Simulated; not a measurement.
# InGaAs: the cost of one run

Computed with an electronic-structure code (DFT PBE+D3(BJ), scalar-relativistic, plane waves, PAW, unless a step's input says otherwise).

13 further runs of the same task are left out: 13 set aside as unsound or not needed. Runs told in other sessions of the task aren't counted.

### Step 1. The starting structure

It takes space group P3m1 (No. 156, trigonal). The conventional cell has a = 4.335 Å, b = 4.335 Å, c = 28.000 Å, α = 90.00°, β = 90.00°, γ = 120.00°. In (site symmetry 3m) has 3 As at 2.59 Å in its first shell of neighbours. As (site symmetry 3m) is surrounded by 3 In at 2.59 Å.

As a file:

```xyz
2
Lattice="4.3354 0.0000 0.0000 -2.1677 3.7545 0.0000 0.0000 0.0000 28.0000" Properties=species:S:1:pos:R:3 pbc="T T T"
In    0.0000    2.5030   14.3348
As    2.1677    1.2515   13.6652
```

This sheet was relaxed beforehand with the same method; its gap on the mesh is 0.86 eV.

### Step 2. Setting up the map

Atoms count from 1 in the order of the input.

Ga is moved along a line over the surface and along the normal, above a rigid substrate.

First coordinate, position of Ga3 along the long diagonal of the hexagonal surface cell, from above In1: 9 values from 0.00 to 6.67 Å, periodic. Second coordinate, height of Ga3 above the plane of In1: 8 values from 0.39 to 4.39 Å.

Nothing else is relaxed. Points are written as (first, second).

### Step 3. Point (3.34 Å, 1.59 Å)

A dipole layer in the vacuum cancels the field that periodic copies would set up if the slab's two faces differ.

The input, input.yaml:

```yaml
crystal:
  lattice:
    - [4.3353547912, 0.0, 0.0]
    - [-2.1676773956, 3.7545273836, 0.0]
    - [0.0, 0.0, 17.6695326066]
  atoms:
    - { symbol: In, position: [0.3333333333, 0.6666666667, 0.2642702957] }
    - { symbol: As, position: [0.6666666667, 0.3333333333, 0.2263783706] }
    - { symbol: Ga, position: [0.7777777778, 0.2222222222, 0.354255698], spin: 1.0 }
basis:
  ecutwfc: 420
kpoints:
  mp_grid: { grid: [6, 6, 1] }
hamiltonian:
  xc: pbe
  pseudopotentials: { kind: paw, paw: { folder: soft_1 } }
  dispersion: d3bj
scf:
  occupations: { method: gaussian, width: 0.05 }
output:
  forces: true
  eigenvalues: true
  populations: true
magnetization:
  spin_polarized: true
efield:
  axis: 3
  dipole_correction: true
  ramp_width: 0.04
```

Started as:

```
dft run input.yaml --threads 1 --pin off --max-ram 3072MiB --backend cpu --events-out ev --progress --plain --runs-dir out
```

What time and memory should one allow on 1 thread of Arm Neoverse V2, shared host?

About 32 s, with a peak of 0.52 GiB.
